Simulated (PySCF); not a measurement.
**C₄H₉BNPSi: a tour of settings**

Which settings matter for C₄H₉BNPSi (`BP[SiH2]n1cccc1`)?

Computed with PySCF 2.14.0, with density-fitted response routines of our own, on a single molecule, in the gas phase or a continuum. Atoms are numbered from 0 throughout.

## (1) Starting geometry

17 atoms, charge 0, multiplicity 1; geometry from: GFN2-xTB.

Bonds of the start (Å): B0–P1 1.83, P1–Si2 2.23, Si2–N3 1.75, N3–C4 1.37, C4–C5 1.36, C5–C6 1.42, C6–C7 1.36, C7–N3 1.37, B0–H8 1.17, B0–H9 1.17, P1–H10 1.38, Si2–H11 1.47, Si2–H12 1.46, C4–H13 1.08, C5–H14 1.07, C6–H15 1.07, C7–H16 1.07.

## (2) NMR shieldings: PBE0/pcSseg-1

The job: settings as JSON, then the geometry in Å.

```
{"job": {"kind": "nmr", "xc": "PBE0", "basis": "pcSseg-1"}, "charge": 0, "multiplicity": 1}
B      2.803979     0.773363     0.473334
P      2.574017    -0.829960    -0.385458
Si     0.625237    -1.646980     0.314394
N     -0.649041    -0.442631     0.320504
C     -0.511130     0.922429     0.301414
C     -1.737131     1.506145     0.365169
C     -2.689133     0.458505     0.427196
C     -1.994151    -0.709324     0.398292
H      2.762540     0.784191     1.643490
H      3.131495     1.726898    -0.118240
H      2.253169    -0.461170    -1.676597
H      0.792443    -2.150035     1.681201
H      0.202744    -2.685077    -0.626673
H      0.469334     1.361927     0.246308
H     -1.947071     2.557466     0.366409
H     -3.754372     0.569611     0.481258
H     -2.339927    -1.723329     0.427552
```

Level: GIAO PBE0/pcSseg-1 NMR shielding, non-relativistic, gas phase.

The run is started by

```
$ OMP_NUM_THREADS=1 python probes_run.py task.json out
```

The driver reads the jobs from task.json and runs them one after another.

What it wrote:

```text
coarse grid: 15320 points
cycle   1  E = -867.5907172872  dE =  1.213e+00  |g| = 4.181e-01  |ddm| = 3.883e+00
cycle   2  E = -867.5593495816  dE =  3.137e-02  |g| = 5.420e-01  |ddm| = 1.072e+00
cycle   3  E = -867.6393334896  dE = -7.998e-02  |g| = 9.729e-02  |ddm| = 6.622e-01
cycle   4  E = -867.6412072242  dE = -1.874e-03  |g| = 4.714e-02  |ddm| = 1.228e-01
cycle   5  E = -867.6417097889  dE = -5.026e-04  |g| = 7.609e-03  |ddm| = 4.442e-02
cycle   6  E = -867.6417211562  dE = -1.137e-05  |g| = 3.408e-03  |ddm| = 1.058e-02
cycle   7  E = -867.6417236542  dE = -2.498e-06  |g| = 5.917e-04  |ddm| = 2.925e-03
final grid: 139232 points
cycle   8  E = -867.6851419991  dE = -3.608e-05  |g| = 7.321e-03  |ddm| = 3.731e-02
cycle   9  E = -867.6851348974  dE =  7.102e-06  |g| = 9.121e-03  |ddm| = 1.632e-02
cycle  10  E = -867.6851559508  dE = -2.105e-05  |g| = 1.190e-03  |ddm| = 9.502e-03
cycle  11  E = -867.6851562326  dE = -2.817e-07  |g| = 4.299e-04  |ddm| = 1.271e-03
cycle  12  E = -867.6851562761  dE = -4.359e-08  |g| = 7.675e-05  |ddm| = 4.594e-04
cycle  13  E = -867.6851562775  dE = -1.404e-09  |g| = 3.299e-05  |ddm| = 1.230e-04
cycle  14  E = -867.6851562778  dE = -2.808e-10  |g| = 5.552e-06  |ddm| = 3.290e-05
converged SCF energy = -867.6851562778

GIAO shielding tensors (ppm)
atom      isotropic    diamagn.    paramagn.     s11        s22        s33       span
  0 B       16.099     196.373    -180.274    -90.007    -10.001    148.304    238.312
  1 P      478.948     971.525    -492.577    341.773    526.636    568.436    226.662
  2 Si     375.933     881.365    -505.432    299.199    402.657    425.943    126.744
  3 N       97.348     332.204    -234.856      8.644     78.347    205.054    196.410
  4 C       56.950     254.467    -197.516    -23.810     67.048    127.612    151.422
  5 C       70.114     256.693    -186.579    -13.161     60.136    163.366    176.527
  6 C       66.038     257.614    -191.576    -17.151     59.574    155.692    172.843
  7 C       61.009     249.846    -188.837    -19.723     62.752    139.999    159.722
  8 H       23.170      30.031      -6.860     12.906     26.996     29.609     16.703
  9 H       22.717      29.764      -7.048     13.400     26.815     27.936     14.536
 10 H       28.267      33.413      -5.146     24.186     25.927     34.687     10.501
 11 H       25.869      29.103      -3.234     21.584     24.619     31.405      9.821
 12 H       26.078      29.617      -3.540     21.202     25.625     31.407     10.205
 13 H       26.376      35.552      -9.176     21.593     26.552     30.985      9.392
 14 H       25.291      32.489      -7.198     22.636     25.663     27.574      4.939
 15 H       25.020      31.242      -6.221     22.474     25.637     26.950      4.476
 16 H       24.964      30.355      -5.392     21.128     25.703     28.061      6.933
```

Wall time 45 s (1 thread of Arm Neoverse V2, shared host); peak memory 0.89 GiB.

Shifts follow as δ = σ(reference) − σ, with reference shieldings (ppm) from runs at the same level and on the same kind of geometry: 1H TMS 31.72, 13C TMS 186.9, 29Si TMS 349.2, 15N NH3 267.7, 31P H3PO4 318.4, 11B BF3·OEt2 100.1. The references are single molecules in the gas phase, so shifts against H2O, NH3, PH3, H3PO4 or CFCl3 are not on the usual liquid scales and can be off by tens of ppm. Atoms listed in one row are averaged.

```tsv
atoms	environment	σ (ppm)	δ (ppm)	δ scaled to CDCl3
C4, C7	aromatic CH next to a ring nitrogen	59.0	127.9	123.0
C5, C6	aromatic CH	68.1	118.8	114.1
H8, H9	hydrogen on a boron bonded to P	22.94	8.77	–
H14, H15	hydrogen on an aromatic CH	25.16	6.56	6.29
H13, H16	hydrogen on an aromatic CH next to a ring nitrogen	25.67	6.05	5.81
H11, H12	hydrogen on a silicon bonded to N, P	25.97	5.74	–
H10	hydrogen on a phosphorus bonded to B, Si	28.27	3.45	–
B0	boron bonded to P, 2 H	16.1	84.0	–
P1	phosphorus bonded to B, Si, H	478.9	-160.6	–
Si2	silicon bonded to N, P, 2 H	375.9	-26.8	–
N3	pyrrole-type ring nitrogen	97.3	170.4	–
```

The scaled column applies a straight-line fit of computed shieldings to shifts measured in CDCl3 (root-mean-square error 0.16 ppm for H, 1.9 ppm for C).

The run also stored atomic charges by several schemes (e):

```tsv
atoms	Mulliken	IAO	Hirshfeld	ESP fit
B0	-0.15	-0.24	0.06	0.23
P1	-0.28	0.04	0.00	-0.32
Si2	0.66	0.73	0.36	0.36
N3	-0.70	-0.35	-0.11	0.09
C4, C7	0.14	-0.11	-0.04	-0.26
C5, C6	-0.17	-0.22	-0.09	-0.21
```

Mayer bond orders: B0–P1 1.22, P1–Si2 0.98, Si2–N3 0.81, N3–C4 1.10, C4–C5 1.56, C5–C6 1.34, C6–C7 1.56, C7–N3 1.12.

Ring of atoms N3, C4, C5, C6, C7: NICS(0) -12.6, NICS(1) -11.1, NICS(1)zz -29.1 ppm (means of both faces).

Orbitals, density, ELF and potential are computed afterwards from the orbital file.

Frontier orbitals at PBE0/pcSseg-1, with the share of their density that lies nearest to each atom:

```tsv
orbital	energy (eV)	lies on
HOMO	-6.38	C4, C7 about 30 % each; C5, C6 about 12 % each
LUMO	-1.98	B0 43 %; P1 13 %; H8, H9 about 12 % each
```

ELF in a plane through or near 11 of the atoms.

Ten even steps from ' ' (0.00) to '@' (1.00):
```
                                                        
                                                        
                        ....                            
                      ::**##++..                        
                    ..==%%@@##::    ::--                
          ==****--....==##%%##..  ++@@@@%%..            
        ++%%@@@@%%##==..++::::    %%@@@@@@::            
      ::##@@@@%%##%%%%::##--##==--**@@@@==              
      --##%%@@::..--@@**..**##--%%--++++::  ....        
      ..==**%%##++****--..====--**==%%%%++%%@@@@==      
        ..--##@@@@@@++    ::%%%%--  ++==--@@@@@@##      
          ..--..::--::..##%%--::**++%%**++@@@@@@**      
        ..++@@%%**==  --@@@@**++%%::--**::::**==        
        --@@@@@@@@%%  ::@@@@==::==##@@##..              
        ..##@@@@@@**    ::::    ==@@@@@@**              
            ++**==..            ==@@@@@@++              
                                ..++%%++                
                                                        
                                                        
                                                        
```
The map spans 12.8 Å across and 10.6 Å up, centred on the molecule. Atoms in the plane (x, y in Å): B0 (-2.7, -0.9), Si2 (-0.7, 1.6), N3 (0.6, 0.5), C4 (0.6, -0.9), C5 (1.8, -1.4), C6 (2.7, -0.3), C7 (2.0, 0.8), H13 (-0.4, -1.4), H14 (2.1, -2.5), H15 (3.8, -0.4), H16 (2.3, 1.8).

log10 of the density (e/Å³) in the same plane.

Values, 10 rows by 14 columns:
```
-4.0 -4.0 -4.0 -4.0 -4.0 -4.0 -4.0 -4.0 -4.0 -4.0 -4.0 -4.0 -4.0 -4.0
-4.0 -4.0 -4.0 -4.0 -3.6 -2.8 -2.3 -2.5 -3.2 -3.9 -4.0 -4.0 -4.0 -4.0
-4.0 -4.0 -3.2 -2.5 -2.2 -1.6 -0.8 -1.2 -2.2 -2.1 -2.6 -3.9 -4.0 -4.0
-4.0 -3.2 -2.0 -1.1 -0.7 -0.5  1.0 -0.7 -1.1  0.1 -1.0 -2.9 -4.0 -4.0
-3.7 -2.7 -1.6 -0.3  0.4 -0.2 -0.4  0.4  0.3  1.0 -0.6 -1.7 -2.7 -4.0
-3.7 -2.9 -1.8 -0.5  0.0 -0.8 -1.1  0.2 -0.1  0.2  0.4 -0.2 -1.8 -3.8
-3.8 -3.2 -1.9 -0.3  0.0 -1.2 -0.2  0.1  0.3  0.4 -0.7 -1.4 -2.5 -4.0
-4.0 -3.5 -2.4 -1.1 -1.0 -2.1 -1.9 -1.7 -0.9  0.0 -1.3 -3.0 -4.0 -4.0
-4.0 -4.0 -3.4 -2.7 -2.7 -3.3 -3.7 -3.2 -2.3 -1.7 -2.5 -3.9 -4.0 -4.0
-4.0 -4.0 -4.0 -4.0 -4.0 -4.0 -4.0 -4.0 -4.0 -3.9 -4.0 -4.0 -4.0 -4.0
```
The map spans 12.8 Å across and 10.6 Å up, centred on the molecule. Atoms in the plane (x, y in Å): B0 (-2.7, -0.9), Si2 (-0.7, 1.6), N3 (0.6, 0.5), C4 (0.6, -0.9), C5 (1.8, -1.4), C6 (2.7, -0.3), C7 (2.0, 0.8), H13 (-0.4, -1.4), H14 (2.1, -2.5), H15 (3.8, -0.4), H16 (2.3, 1.8).

On the surface of density 0.002 e/bohr³ the electrostatic potential runs from -0.93 V near C6 to 1.23 V near H16.

## (3) Ultraviolet spectrum: PBE0/def2-SVPD

The job, as its differences from that of step 2:

```diff
@@ -1,2 +1,2 @@
-{"job": {"kind": "nmr", "xc": "PBE0", "basis": "pcSseg-1"}, "charge": 0, "multiplicity": 1}
+{"job": {"kind": "uv", "xc": "PBE0", "basis": "def2-SVPD", "nstates": 6, "ntriplets": 2}, "charge": 0, "multiplicity": 1}
 B      2.803979     0.773363     0.473334
```

Method: TDDFT PBE0/def2-SVPD, vertical, gas phase, core orbitals frozen in the response.

What it wrote:

```text
coarse grid: 15320 points
cycle   1  E = -867.2360529451  dE =  1.149e+00  |g| = 4.001e-01  |ddm| = 8.477e+00
cycle   2  E = -867.2020714802  dE =  3.398e-02  |g| = 5.329e-01  |ddm| = 2.260e+00
cycle   3  E = -867.2828742532  dE = -8.080e-02  |g| = 8.916e-02  |ddm| = 1.168e+00
cycle   4  E = -867.2843420251  dE = -1.468e-03  |g| = 5.048e-02  |ddm| = 2.644e-01
cycle   5  E = -867.2849484386  dE = -6.064e-04  |g| = 7.481e-03  |ddm| = 9.623e-02
cycle   6  E = -867.2849608259  dE = -1.239e-05  |g| = 3.081e-03  |ddm| = 2.347e-02
cycle   7  E = -867.2849630900  dE = -2.264e-06  |g| = 6.076e-04  |ddm| = 5.659e-03
final grid: 139232 points
cycle   8  E = -867.3886819168  dE = -3.559e-05  |g| = 7.043e-03  |ddm| = 1.622e-01
cycle   9  E = -867.3886737734  dE =  8.143e-06  |g| = 9.079e-03  |ddm| = 3.324e-02
cycle  10  E = -867.3886954763  dE = -2.170e-05  |g| = 1.126e-03  |ddm| = 1.672e-02
cycle  11  E = -867.3886957445  dE = -2.682e-07  |g| = 4.133e-04  |ddm| = 2.668e-03
cycle  12  E = -867.3886957869  dE = -4.240e-08  |g| = 7.231e-05  |ddm| = 1.061e-03
cycle  13  E = -867.3886957881  dE = -1.238e-09  |g| = 3.791e-05  |ddm| = 2.848e-04
cycle  14  E = -867.3886957885  dE = -3.868e-10  |g| = 6.400e-06  |ddm| = 1.033e-04
converged SCF energy = -867.3886957885

Static polarisability (au): isotropic 118.227, principal 87.355 124.954 142.372

Singlet excitations
state   eV       nm        f      main configurations
  1   3.5127    353.0   0.00242   H->L 1.00
  2   4.4085    281.2   0.00886   H-1->L 0.99
  3   4.9223    251.9   0.05454   H-2->L 0.90
  4   5.5636    222.8   0.00302   H->L+1 0.80, H->L+2 0.17
  5   5.7144    217.0   0.00401   H->L+2 0.60, H->L+3 0.21, H->L+1 0.12
  6   5.8040    213.6   0.01602   H-3->L 0.78, H->L+3 0.10

Triplet excitations (Tamm-Dancoff, eV): 3.4548 3.6220
```

Wall time 57 s (1 thread of Arm Neoverse V2, shared host); peak memory 1 GiB.

The orbitals next to the gap, with their largest atomic shares:

```tsv
orbital	eV	atoms
HOMO−3	-9.21	P1 30 %, Si2 22 %, B0 19 %
HOMO−2	-7.86	P1 60 %, B0 17 %, Si2 7 %
HOMO−1	-7.25	N3 27 %, C6 24 %, C5 23 %
HOMO	-6.38	C7 27 %, C4 27 %, C5 15 %
LUMO	-1.97	B0 46 %, P1 22 %, H9 8 %
LUMO+1	0.13	Si2 22 %, P1 20 %, B0 18 %
LUMO+2	0.31	Si2 27 %, P1 18 %, H11 9 %
```

With each of the 6 states as a Gaussian band of 0.4 eV half-width at 1/e, the curve within the window shown has maxima at 350 nm (ε 100), 252 nm (ε 2,300), 217 nm (ε 930) L/(mol cm). Beyond the last state computed it falls off for lack of states. The curve at chosen wavelengths:

nm, ε (L/mol/cm) and a bar:
```
      203        453 ######
      212        873 ############
      221        899 ############
      230        975 #############
      239       1580 #####################
      247       2163 #############################
      256       2238 ##############################
      265       1744 #######################
      274       1146 ###############
      283        707 #########
      292        431 ######
      301        260 ###
      310        158 ##
      318        112 #
      327         94 #
      336         95 #
      345        100 #
      354        100 #
      363         93 #
      372         80 #
      381         64 #
      389         50 #
      398         36 
      407         25 
      416         17 
      425         11
```

Leading natural transition orbitals of singlet state 3: the hole lies on P1 55 %; B0 18 %; H9, H10 about 7 % each; the particle on B0 43 %; H8, H9 about 12 % each; P1 11 %.

Leading natural transition orbitals of singlet state 1: the hole lies on C4, C7 about 30 % each; C5 15 %; C6 10 %; the particle on B0 42 %; P1 14 %; H8, H9 about 11 % each.

Ground-state properties from the same run:

```tsv
property	computed
dipole moment (D)	1.05
polarisability (Å³)	17.52
HOMO–LUMO gap (eV)	4.41
−ε(HOMO) (eV)	6.38
```

(Continued in part 2 of 2.)
